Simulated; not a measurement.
# HF: the cost of one run

Program: an electronic-structure code. Level of theory: DFT PBE, scalar-relativistic, plane waves, PAW. These are calculated values, not measurements.

1 further run of the same task is left out (set aside as unsound or not needed).

### Step 1. The system as given

Symmetry: Fm-3m, No. 225, cubic system. Conventional cell: a = 5.760 Å, b = 5.760 Å, c = 5.760 Å, α = 90.00°, β = 90.00°, γ = 90.00°. H (site symmetry m-3m) has 6 Br at 2.88 Å as nearest neighbours. Around Br (site symmetry m-3m) lie 6 H at 2.88 Å.

Coordinates:

```cif
data_structure
_symmetry_space_group_name_H-M 'Fm-3m'
_symmetry_Int_Tables_number 225
_cell_length_a 5.7600
_cell_length_b 5.7600
_cell_length_c 5.7600
_cell_angle_alpha 90.000
_cell_angle_beta 90.000
_cell_angle_gamma 90.000
_cell_volume 191.10
loop_
_atom_site_label
_atom_site_type_symbol
_atom_site_symmetry_multiplicity
_atom_site_Wyckoff_symbol
_atom_site_fract_x
_atom_site_fract_y
_atom_site_fract_z
_atom_site_occupancy
H1 H 4 a 0.00000 0.00000 0.00000 1
Br1 Br 4 b 0.50000 0.00000 0.00000 1
```

The structure comes from the Crystallography Open Database.

### Step 2. One element swapped, cell strained: Br → F, first probe

Against the listed cell: F takes all sites of Br, and lengths are scaled by 0.750 as a first guess of the size; strain xx, yy, zz, yz, xz, xy = +5.0, +5.0, +5.0, +0.0, +0.0, +0.0 %.

input.yaml reads:

```yaml
crystal:
  lattice:
    - [0.0, 2.2668043613, 2.2668043613]
    - [2.2668043613, 0.0, 2.2668043613]
    - [2.2668043613, 2.2668043613, 0.0]
  atoms:
    - { symbol: H, position: [0.0, 0.0, 0.0] }
    - { symbol: F, position: [0.5, 0.5, 0.5] }
basis:
  ecutwfc: 420
kpoints:
  mp_grid: { grid: [8, 8, 8] }
hamiltonian:
  xc: pbe
scf:
  occupations: { method: gaussian, width: 0.1 }
output:
  forces: true
  stress: true
  eigenvalues: true
```

Run with:

```bash
$ dft run input.yaml --threads 1 --pin off --max-ram 1331MiB --backend cpu --events-out ev --progress --plain --runs-dir out
```

Q: Estimate wall time and peak memory on 1 thread of an x86-64 CPU, shared host.

About 1.4 s, with a peak of 0.27 GiB.
